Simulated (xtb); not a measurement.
# GFN1-xTB run of ZnSi2NH7 (SMILES [SiH3][NH][Zn][SiH3])

Wanted: a structure relaxation of ZnSi2NH7. 

The calculation is run with xtb 6.7.1.

3 further runs of the same task are left out: 1 that didn't finish, 2 set aside as unsound or not needed.

## (1) Starting point

The species is ZnSi2NH7 (11 atoms), meant as a singlet with charge 0. As SMILES, `[SiH3][NH][Zn][SiH3]`. Geometry: a GFN2-xTB relaxation, a rough one for these elements and not checked as a minimum. The run starts from this shape.

Bond lengths: Si1–N2 1.710 Å, N2–Zn3 1.895 Å, Zn3–Si4 2.360 Å, Si1–H5 1.472 Å, Si1–H6 1.472 Å, Si1–H7 1.477 Å, N2–H8 1.012 Å, Si4–H9 1.469 Å, Si4–H10 1.469 Å, Si4–H11 1.469 Å. Some angles: Si1–N2–Zn3 127.3°, N2–Zn3–Si4 164.0°, Si1–N2–H8 112.0°, Zn3–N2–H8 120.7°, N2–Si1–H5 112.2°, N2–Si1–H6 111.7°, N2–Si1–H7 105.1°, Zn3–Si4–H9 112.8°, Zn3–Si4–H10 114.8°, Zn3–Si4–H11 113.9°.

## (2) A geometry optimisation at GFN1-xTB

Contents of .CHRG:

```
0
```

Contents of .UHF:

```
0
```

Contents of mol.xyz:

```xyz
11
start
Si    -1.85228     1.11184     1.13689
N     -1.06967    -0.40734     1.07265
Zn     0.39998    -0.89557    -0.01907
Si     2.20919    -0.86608    -1.53488
H     -3.25876     1.03084     0.70888
H     -1.81821     1.68600     2.49173
H     -1.09751     1.97362     0.20465
H     -1.49817    -1.08149     1.69332
H      2.81683     0.46497    -1.67016
H      3.32238    -1.75631    -1.18141
H      1.84623    -1.26048    -2.90261
```

Command:

```bash
$ xtb mol.xyz --gfn 1 --opt vtight > out.txt 2> xtb.err
```

What it wrote:

```text
* xtb version 6.7.1
[...]
          :  # basis functions                  42          :
[...]
          :  # electrons                        22          :
[...]
          :  Hamiltonian                  GFN1-xTB          :
[...]
          :  net charge                          0          :
          :  unpaired electrons                  0          :
[...]
   *** convergence criteria satisfied after 10 iterations ***
[...]
   *** GEOMETRY OPTIMIZATION CONVERGED AFTER 51 ITERATIONS ***
[...]
   *** convergence criteria satisfied after 3 iterations ***
[...]
         ::                     SUMMARY                     ::
         :::::::::::::::::::::::::::::::::::::::::::::::::::::
         :: total energy             -11.509609334596 Eh    ::
         :: gradient norm              0.000208422584 Eh/a0 ::
         :: HOMO-LUMO gap              3.286938448554 eV    ::
         ::.................................................::
         :: SCC energy               -11.605712207502 Eh    ::
         :: -> electrostatic           0.038570949309 Eh    ::
         :: repulsion energy           0.099777273015 Eh    ::
         :: dispersion energy         -0.003674400109 Eh    ::
         :: halogen bond corr.         0.000000000000 Eh    ::
         :: add. restraining           0.000000000000 Eh    ::
         :: total charge               0.000000000000 e     ::
         :::::::::::::::::::::::::::::::::::::::::::::::::::::
[...]
        11        2.0000           -0.3822706             -10.4021 (HOMO)
        12                         -0.2614779              -7.1152 (LUMO)
[...]
     #   Z sym  total        # sym  WBO       # sym  WBO       # sym  WBO
 ---------------------------------------------------------------------------
     1  14 Si   4.554 --     2 N    1.581     5 H    0.938     6 H    0.938
                             7 H    0.845     3 Zn   0.180
     2   7 N    3.272 --     1 Si   1.581     8 H    0.903     3 Zn   0.579
                             4 Si   0.150
     3  30 Zn   1.861 --     4 Si   0.849     2 N    0.579     1 Si   0.180
     4  14 Si   3.748 --    10 H    0.909    11 H    0.900     9 H    0.900
                             3 Zn   0.849     2 N    0.150
     5   1 H    0.986 --     1 Si   0.938
     6   1 H    0.986 --     1 Si   0.938
     7   1 H    0.987 --     1 Si   0.845
     8   1 H    0.958 --     2 N    0.903
     9   1 H    0.987 --     4 Si   0.900
    10   1 H    0.977 --     4 Si   0.909
[...]
          | TOTAL ENERGY              -11.509609334596 Eh   |
          | GRADIENT NORM               0.000208422584 Eh/α |
          | HOMO-LUMO GAP               3.286938448554 eV   |
           -------------------------------------------------
[...]
```

Standard error:

```text
normal termination of xtb
```

Run time: 1.4 s. Hardware: 1 thread of Intel Xeon at 2.50GHz (Skylake/Cascade Lake), shared host.

Steps, from the record of the run:

| step | energy from the first frame kept (eV) |
| --- | --- |
| 0 | 0.0000 |
| 3 | -0.1040 |
| 6 | -0.1236 |
| 9 | -0.1336 |
| 12 | -0.1353 |
| 15 | -0.1374 |
| 18 | -0.1395 |
| 21 | -0.1416 |
| 24 | -0.1418 |
| 27 | -0.1423 |
| 30 | -0.1430 |
| 33 | -0.1435 |
| 36 | -0.1438 |
| 39 | -0.1440 |
| 42 | -0.1440 |
| 45 | -0.1441 |
| 48 | -0.1441 |
| 50 | -0.1441 |

After the run. Bond lengths: Si1–N2 1.675 Å, N2–Zn3 2.019 Å, Zn3–Si4 2.379 Å, Si1–H5 1.453 Å, Si1–H6 1.453 Å, Si1–H7 1.484 Å, N2–H8 1.008 Å, Si4–H9 1.467 Å, Si4–H10 1.467 Å, Si4–H11 1.467 Å. Some angles: Si1–N2–Zn3 106.8°, N2–Zn3–Si4 165.3°, Si1–N2–H8 132.3°, Zn3–N2–H8 120.9°, N2–Si1–H5 114.2°, N2–Si1–H6 114.2°, N2–Si1–H7 104.8°, Zn3–Si4–H9 115.0°, Zn3–Si4–H10 115.8°, Zn3–Si4–H11 115.2°.

## (3) What came out

At GFN1-xTB:

| quantity | value |
| --- | --- |
| total energy at the end | -11.50961 Eh |
| dipole moment | 2.89 D |
| HOMO energy | -10.40 eV |
| LUMO energy | -7.12 eV |
| HOMO–LUMO gap | 3.29 eV |
| dispersion energy | -9.65 kJ/mol |

In words: At the final geometry: Bond lengths: Si1–N2 1.675 Å, N2–Zn3 2.019 Å, Zn3–Si4 2.379 Å, Si1–H5 1.453 Å, Si1–H6 1.453 Å, Si1–H7 1.484 Å, N2–H8 1.008 Å, Si4–H9 1.467 Å, Si4–H10 1.467 Å, Si4–H11 1.467 Å. Some angles: Si1–N2–Zn3 106.8°, N2–Zn3–Si4 165.3°, Si1–N2–H8 132.3°, Zn3–N2–H8 120.9°, N2–Si1–H5 114.2°, N2–Si1–H6 114.2°, N2–Si1–H7 104.8°, Zn3–Si4–H9 115.0°, Zn3–Si4–H10 115.8°, Zn3–Si4–H11 115.2°. The optimisation took 51 steps and changed the energy by -0.144 eV. Mulliken charges run from -0.54 on N2 to +0.36 on Zn3.
